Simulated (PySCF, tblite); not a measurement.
# CH8GeSSi2: geometry, infrared bands and NMR shifts

Aim: predict the infrared bands and NMR shifts of CH8GeSSi2 (`[SiH3][Ge@H]1[CH2][SiH2][S]1`).

Computed with tblite 0.8.0 and PySCF 2.14.0, with density-fitted response routines of our own, on a single molecule in the gas phase. Atoms are numbered from 0 throughout.

### Step 1. Starting geometry

13 atoms, charge 0, multiplicity 1; geometry from: force field or distance geometry start.

Bonds of the start (Å): Si0–Ge1 2.28, Ge1–C2 1.97, C2–Si3 1.88, Si3–S4 2.14, S4–Ge1 2.22, Si0–H5 1.49, Si0–H6 1.47, Si0–H7 1.49, Ge1–H8 1.55, C2–H9 1.10, C2–H10 1.11, Si3–H11 1.46, Si3–H12 1.48.

### Step 2. Relaxing the molecule with GFN2-xTB

What the job is given:

```
{"job": {"kind": "relax", "xc": "GFN2-xTB", "basis": "xTB"}, "charge": 0, "multiplicity": 1}
Si    -2.427700     0.259500    -0.573000
Ge    -0.213700     0.607400    -0.156800
C      0.719800    -0.871300     0.759800
Si     2.278300    -0.138200     0.009300
S      1.158500     0.034200    -1.811200
H     -2.827500     0.773500    -1.909300
H     -2.819300    -1.143200    -0.411500
H     -3.218000     1.064600     0.397900
H      0.186400     2.006200     0.371000
H      0.662500    -0.842000     1.859400
H      0.527400    -1.867600     0.316100
H      3.402400    -1.067900    -0.054900
H      2.566800     1.185300     0.601700
```

The run is started by

```console
$ OMP_NUM_THREADS=1 python probes_run.py task.json out
```

One launch serves the whole session: the jobs run in the order shown.

What it wrote:

```text
step      E/eV     max force
  0    -404.49507    1.676
  1    -404.59726    1.098
  2    -404.70737    0.829
  3    -404.76791    0.686
  4    -404.83631    0.603
  5    -404.86663    0.474
  6    -404.89145    0.380
  7    -404.90792    0.361
  8    -404.92538    0.365
  9    -404.94636    0.352
 10    -404.96901    0.432
 11    -404.98698    0.382
 12    -404.99830    0.397
 13    -405.01026    0.320
 14    -405.02445    0.387
 15    -405.03830    0.384
 16    -405.05104    0.295
 17    -405.06156    0.238
 18    -405.06816    0.185
 19    -405.07380    0.277
 20    -405.08117    0.332
 21    -405.08955    0.296
 22    -405.09702    0.270
 23    -405.10164    0.173
 24    -405.10430    0.192
 25    -405.10716    0.165
 26    -405.11089    0.166
 27    -405.11487    0.163
 28    -405.11847    0.199
 29    -405.12164    0.199
 30    -405.12489    0.189
 31    -405.12861    0.253
 32    -405.13213    0.221
 33    -405.13514    0.226
 34    -405.13815    0.223
 35    -405.14132    0.161
 36    -405.14458    0.224
 37    -405.14796    0.209
 38    -405.15162    0.180
 39    -405.15593    0.200
 40    -405.15893    0.329
 41    -405.16465    0.166
 42    -405.16824    0.145
 43    -405.17179    0.150
 44    -405.17431    0.157
 45    -405.17913    0.179
 46    -405.18380    0.185
 47    -405.18797    0.124
 48    -405.19026    0.127
 49    -405.19191    0.132
 50    -405.19354    0.093
 51    -405.19543    0.094
 52    -405.19625    0.087
 53    -405.19736    0.074
 54    -405.19818    0.072
 55    -405.19923    0.096
 56    -405.20027    0.098
 57    -405.20109    0.057
 58    -405.20149    0.042
 59    -405.20164    0.031
 60    -405.20173    0.023
 61    -405.20183    0.026
 62    -405.20198    0.039
 63    -405.20225    0.050
 64    -405.20266    0.052
 65    -405.20315    0.053
 66    -405.20352    0.039
 67    -405.20372    0.034
 68    -405.20386    0.029
 69    -405.20401    0.040
 70    -405.20420    0.035
 71    -405.20450    0.045
 72    -405.20486    0.042
 73    -405.20513    0.034
 74    -405.20530    0.021
 75    -405.20538    0.020
 76    -405.20544    0.022
 77    -405.20554    0.025
 78    -405.20568    0.036
 79    -405.20586    0.037
 80    -405.20599    0.026
 81    -405.20606    0.018
 82    -405.20611    0.022
 83    -405.20616    0.017
 84    -405.20622    0.017
 85    -405.20627    0.019
 86    -405.20631    0.014
 87    -405.20633    0.012
 88    -405.20635    0.014
 89    -405.20636    0.015
 90    -405.20638    0.016
 91    -405.20642    0.021
 92    -405.20646    0.019
 93    -405.20648    0.010
 94    -405.20649    0.006
```

The steps of the relaxation: (not every step is listed)

| step | energy from step 0 (eV) | largest force (eV/Å) |
| --- | --- | --- |
| 0 | 0.0000 | 1.6755 |
| 1 | -0.1022 | 1.0982 |
| 2 | -0.2123 | 0.8289 |
| 3 | -0.2728 | 0.6859 |
| 4 | -0.3412 | 0.6028 |
| 5 | -0.3716 | 0.4740 |
| 6 | -0.3964 | 0.3804 |
| 7 | -0.4128 | 0.3611 |
| 8 | -0.4303 | 0.3654 |
| 16 | -0.5560 | 0.2953 |
| 24 | -0.6092 | 0.1924 |
| 32 | -0.6371 | 0.2214 |
| 40 | -0.6639 | 0.3292 |
| 48 | -0.6952 | 0.1271 |
| 56 | -0.7052 | 0.0979 |
| 64 | -0.7076 | 0.0517 |
| 72 | -0.7098 | 0.0421 |
| 80 | -0.7109 | 0.0264 |
| 88 | -0.7113 | 0.0142 |
| 89 | -0.7113 | 0.0147 |
| 90 | -0.7113 | 0.0163 |
| 91 | -0.7113 | 0.0214 |
| 92 | -0.7114 | 0.0187 |
| 93 | -0.7114 | 0.0101 |
| 94 | -0.7114 | 0.0057 |

Distances of close pairs at the start and the end, largest changes first:

```csv
bond,before (Å),after (Å),change (Å)
Ge1–Si3,2.606,2.887,+0.280
Si0–Ge1,2.279,2.374,+0.094
Ge1–S4,2.225,2.269,+0.044
Ge1–C2,1.974,2.012,+0.037
Si0–H5,1.487,1.460,-0.027
Si0–H7,1.488,1.462,-0.026
C2–Si3,1.879,1.905,+0.026
Si3–H12,1.478,1.458,-0.021
```

The final coordinates are the input of the step that follows.

### Step 3. Vibrational analysis with GFN2-xTB

What the job is given:

```
{"job": {"kind": "ir", "xc": "GFN2-xTB", "basis": "xTB"}, "charge": 0, "multiplicity": 1}
Si    -2.466529     0.114446    -0.789546
Ge    -0.368425     0.779859     0.098867
C      0.827525    -0.531049     1.046814
Si     2.279770    -0.337673    -0.170411
S      1.255975     1.047779    -1.462374
H     -2.586915     0.506160    -2.190461
H     -2.575299    -1.341664    -0.674058
H     -3.533006     0.732389    -0.002587
H     -0.374809     2.080625     0.928016
H      1.070928    -0.252065     2.069179
H      0.425530    -1.542139     1.065843
H      2.578842    -1.550192    -0.923432
H      3.462025     0.294009     0.402677
```

What it wrote:

```text
mode    cm-1     km/mol
  1      10.4      0.11
  2      40.8      1.52
  3      79.6      1.16
  4     114.9      4.28
  5     233.1      4.22
  6     322.3     41.38
  7     351.5     11.88
  8     445.9     22.93
  9     452.0     22.89
 10     455.1     33.53
 11     495.1     22.29
 12     514.1      9.30
 13     531.8     59.81
 14     554.3     20.41
 15     593.7    280.68
 16     661.3    225.05
 17     681.9    432.62
 18     742.5    167.32
 19     751.9    331.19
 20     762.1    160.51
 21     768.8    134.32
 22     773.4    247.89
 23     929.6      3.93
 24    1044.7     51.50
 25    1435.0      1.37
 26    1705.4    563.96
 27    2244.4    177.54
 28    2264.1    270.29
 29    2290.8    243.86
 30    2291.6    396.78
 31    2297.9    243.71
 32    2979.8     29.36
 33    2990.8     14.90
```

Hardware: 1 thread of Arm Neoverse N1, shared host.

The strongest bands and the atoms that carry them (share of the mass-weighted mode):

```csv
cm⁻¹,km/mol,atoms
594,280.7,H8 76 %
682,432.6,"C2 26 %, H8 20 %, H10 20 %, H9 15 %"
752,331.2,"H12 30 %, H11 27 %, Si3 13 %"
773,247.9,"H6 43 %, H7 37 %"
1705,564.0,H8 99 %
2264,270.3,H7 92 %
2291,243.9,"H5 42 %, H11 39 %, H12 14 %"
2292,396.8,"H5 51 %, H11 36 %"
```

### Step 4. NMR shieldings: PBE0/pcSseg-1

Settings changed since step 3:

```diff
@@ -1,2 +1,2 @@
-{"job": {"kind": "ir", "xc": "GFN2-xTB", "basis": "xTB"}, "charge": 0, "multiplicity": 1}
+{"job": {"kind": "nmr", "xc": "PBE0", "basis": "pcSseg-1"}, "charge": 0, "multiplicity": 1}
 Si    -2.466529     0.114446    -0.789546
```

Level: GIAO PBE0/pcSseg-1 NMR shielding, non-relativistic, gas phase.

What it wrote:

```text
coarse grid: 51512 points
cycle   1  E = -3096.0960755773  dE = -4.444e-01  |g| = 9.409e-01  |ddm| = 3.464e+00
cycle   2  E = -3096.0280412219  dE =  6.803e-02  |g| = 1.055e+00  |ddm| = 1.404e+00
cycle   3  E = -3096.1829261453  dE = -1.549e-01  |g| = 1.068e-01  |ddm| = 9.579e-01
cycle   4  E = -3096.1855442535  dE = -2.618e-03  |g| = 2.974e-02  |ddm| = 1.636e-01
cycle   5  E = -3096.1858350527  dE = -2.908e-04  |g| = 4.015e-03  |ddm| = 4.773e-02
cycle   6  E = -3096.1858396861  dE = -4.633e-06  |g| = 1.580e-03  |ddm| = 7.056e-03
final grid: 102824 points
cycle   7  E = -3096.1859129495  dE =  3.669e-07  |g| = 2.002e-03  |ddm| = 3.948e-03
cycle   8  E = -3096.1859120175  dE =  9.320e-07  |g| = 2.722e-03  |ddm| = 4.566e-03
cycle   9  E = -3096.1859139688  dE = -1.951e-06  |g| = 2.229e-04  |ddm| = 2.703e-03
cycle  10  E = -3096.1859139827  dE = -1.389e-08  |g| = 2.100e-05  |ddm| = 3.090e-04
cycle  11  E = -3096.1859139828  dE = -1.064e-10  |g| = 3.199e-06  |ddm| = 3.188e-05
converged SCF energy = -3096.1859139828

GIAO shielding tensors (ppm)
atom      isotropic    diamagn.    paramagn.     s11        s22        s33       span
  0 Si     446.520     879.755    -433.235    423.015    446.297    470.247     47.231
  1 Ge    1371.292    2759.993   -1388.700   1259.629   1349.675   1504.573    244.944
  2 C      180.610     255.516     -74.906    148.849    190.658    202.324     53.475
  3 Si     360.042     878.520    -518.478    325.599    347.042    407.484     81.884
  4 S      756.539    1059.298    -302.758    566.495    808.353    894.770    328.275
  5 H       27.899      28.089      -0.190     24.071     26.170     33.456      9.385
  6 H       27.911      28.457      -0.546     24.069     26.457     33.209      9.139
  7 H       27.943      28.117      -0.175     23.909     25.565     34.355     10.446
  8 H       25.322      30.189      -4.867     19.142     21.146     35.679     16.537
  9 H       30.276      31.097      -0.822     26.249     26.628     37.949     11.700
 10 H       30.364      32.016      -1.652     26.127     27.960     37.006     10.879
 11 H       26.020      28.322      -2.302     22.575     23.414     32.071      9.496
 12 H       26.034      28.169      -2.135     22.521     23.535     32.045      9.524
```

Wall time 55 s (1 thread of Arm Neoverse N1, shared host); peak memory 0.74 GiB.

The references, computed at this level on geometries of the same kind, shield at (ppm): 1H TMS 31.72, 13C TMS 186.9, 29Si TMS 349.2, 33S CS2 504, 73Ge GeMe4 1331. Their shielding less the atom's gives the shift. The references are single molecules in the gas phase. Atoms listed in one row are averaged.

```csv
atoms,environment,σ (ppm),δ (ppm)
C2,sp3 CH2 bonded to Ge and Si,180.6,6.3
H8,"hydrogen on a germanium bonded to C, S, Si, in a 4-membered ring",25.32,6.39
H11,"hydrogen on a silicon bonded to C, S, in a 4-membered ring",26.02,5.70
H12,"hydrogen on a silicon bonded to C, S, in a 4-membered ring",26.03,5.68
"H5, H6, H7",hydrogen on a silicon bonded to Ge,27.92,3.80
H9,hydrogen on an sp3 CH2 bonded to Ge and Si,30.28,1.44
H10,hydrogen on an sp3 CH2 bonded to Ge and Si,30.36,1.35
Si3,"silicon bonded to C, S, 2 H, in a 4-membered ring",360.0,-10.9
Si0,"silicon bonded to Ge, 3 H",446.5,-97.4
Ge1,"germanium bonded to C, S, Si, H, in a 4-membered ring",1371,-40
S4,"sulfur bonded to Ge, Si, in a 4-membered ring",757,-253
```

The run also stored atomic charges by several schemes (e):

```
atoms  Mulliken    IAO  Hirshfeld  ESP fit
  Si0      0.42   0.32       0.23     0.21
  Ge1     -0.01   0.46       0.27     0.41
   C2     -0.73  -0.78      -0.24    -0.77
  Si3      0.68   0.73       0.32     0.65
   S4     -0.42  -0.47      -0.23    -0.44
```

Mayer bond orders: Si0–Ge1 0.86, Ge1–C2 0.95, C2–Si3 0.88, Si3–S4 0.95, S4–Ge1 1.03.

Ring of atoms Ge1, C2, Si3, S4: NICS(0) -1.4, NICS(1) -0.5, NICS(1)zz 8.6 ppm (means of both faces).

Orbitals, density, ELF and potential are computed afterwards from the orbital file.

Frontier orbitals at PBE0/pcSseg-1, with the share of their density that lies nearest to each atom:

| orbital | energy (eV) | lies on |
| --- | --- | --- |
| HOMO | -6.88 | S4 75 % |
| LUMO | -1.02 | Ge1 28 %; S4 12 %; H5, H8 about 7 % each |

ELF in a plane through or near 3 of the atoms.

Values, 10 rows by 14 columns:
```
0.00 0.00 0.00 0.00 0.00 0.00 0.00 0.00 0.00 0.00 0.00 0.00 0.00 0.00
0.00 0.00 0.00 0.00 0.00 0.00 0.01 0.00 0.00 0.00 0.00 0.00 0.00 0.00
0.00 0.00 0.00 0.17 0.25 0.04 0.35 0.18 0.00 0.20 0.91 0.67 0.00 0.00
0.00 0.00 0.01 0.45 0.81 0.37 0.37 0.22 0.04 0.57 0.99 0.92 0.02 0.00
0.00 0.00 0.25 0.58 0.74 0.06 0.12 0.24 0.62 0.09 0.17 0.39 0.02 0.00
0.00 0.01 0.64 0.81 0.37 0.93 0.78 0.21 0.73 0.24 0.19 0.98 0.41 0.00
0.00 0.00 0.04 0.04 0.15 0.80 0.70 0.50 0.34 0.30 0.94 1.00 0.70 0.00
0.00 0.00 0.00 0.00 0.62 1.00 0.69 0.10 0.02 0.02 0.25 0.81 0.03 0.00
0.00 0.00 0.00 0.00 0.01 0.36 0.04 0.00 0.00 0.00 0.00 0.00 0.00 0.00
0.00 0.00 0.00 0.00 0.00 0.00 0.00 0.00 0.00 0.00 0.00 0.00 0.00 0.00
```
The map spans 12.2 Å across and 8.8 Å up, centred on the molecule. Atoms in the plane (x, y in Å): Si0 (2.6, 0.3), Si3 (-2.2, 0.6), H9 (-1.5, -1.8).

log10 of the density (e/Å³) in the same plane.

Values, 10 rows by 14 columns:
```
-4.0 -4.0 -4.0 -4.0 -4.0 -4.0 -4.0 -4.0 -4.0 -4.0 -4.0 -4.0 -4.0 -4.0
-4.0 -4.0 -4.0 -3.3 -3.0 -2.8 -2.7 -3.1 -3.7 -3.3 -3.1 -3.3 -4.0 -4.0
-4.0 -4.0 -3.0 -2.0 -1.5 -1.6 -1.6 -2.0 -2.5 -2.0 -1.5 -1.9 -3.1 -4.0
-4.0 -3.4 -2.4 -1.1 -0.4 -0.7 -1.0 -1.4 -1.7 -1.0 -0.3 -1.1 -2.6 -3.8
-4.0 -3.0 -1.8 -0.6  1.2 -0.3 -0.9 -0.9 -0.8 -0.3  0.1 -0.9 -2.3 -3.5
-4.0 -3.0 -1.8 -0.8 -0.5  0.0 -0.1 -0.2 -0.4 -0.3  0.0 -0.4 -1.9 -3.2
-4.0 -3.5 -2.6 -1.9 -1.1  0.0  0.0 -0.6 -1.0 -1.1 -0.6 -0.6 -2.0 -3.3
-4.0 -4.0 -3.6 -2.8 -1.4 -0.3 -0.8 -1.6 -2.0 -2.2 -2.0 -1.9 -2.7 -3.8
-4.0 -4.0 -4.0 -3.9 -2.8 -2.1 -2.3 -2.9 -3.2 -3.5 -3.4 -3.4 -4.0 -4.0
-4.0 -4.0 -4.0 -4.0 -4.0 -3.8 -3.9 -4.0 -4.0 -4.0 -4.0 -4.0 -4.0 -4.0
```
The map spans 12.2 Å across and 8.8 Å up, centred on the molecule. Atoms in the plane (x, y in Å): Si0 (2.6, 0.3), Si3 (-2.2, 0.6), H9 (-1.5, -1.8).

On the surface of density 0.002 e/bohr³ the electrostatic potential runs from -1.11 V near S4 to 1.33 V near Ge1.

### Step 5. What came out

```
                                                              quantity                                   value
                             strongest single infrared mode (GFN2-xTB)                   1705 cm⁻¹, 564 km/mol
                                          zero-point energy (GFN2-xTB)                           46.9 kcal/mol
                                13C shifts against TMS (PBE0/pcSseg-1)                                 6.3 ppm
1H shifts against TMS (PBE0/pcSseg-1, means over atoms taken as alike)  6.39, 5.70, 5.68, 3.80, 1.44, 1.35 ppm
                               29Si shifts against TMS (PBE0/pcSseg-1)                        -10.9, -97.4 ppm
                             73Ge shifts against GeMe4 (PBE0/pcSseg-1)                                 -40 ppm
                                33S shifts against CS2 (PBE0/pcSseg-1)                                -253 ppm
                                 surface potential, least and greatest                      -1.11 V and 1.33 V
```

In words: The optimisation took 94 steps and gained 0.711 eV; among the close pairs (by a distance rule), Ge1–Si3 changed most, from 2.606 to 2.887 Å. All 33 modes are real, so the xTB geometry is a minimum. The strongest single mode, at 1705 cm⁻¹, moves mainly H8. GFN2-xTB is a fitted tight-binding method: band positions and strengths are rough. Its intensities can rank the bands wrongly. At PBE0/pcSseg-1: Shielding is most anisotropic at S4 (span 328 ppm, paramagnetic term -303 ppm). At PBE0/pcSseg-1, counted by nearest atom on the grid, the HOMO lies on S4 75 %, the LUMO on Ge1 28 %; S4 12 %. Spin-orbit coupling is left out, which matters for shieldings and couplings at and beside the heavy atoms.
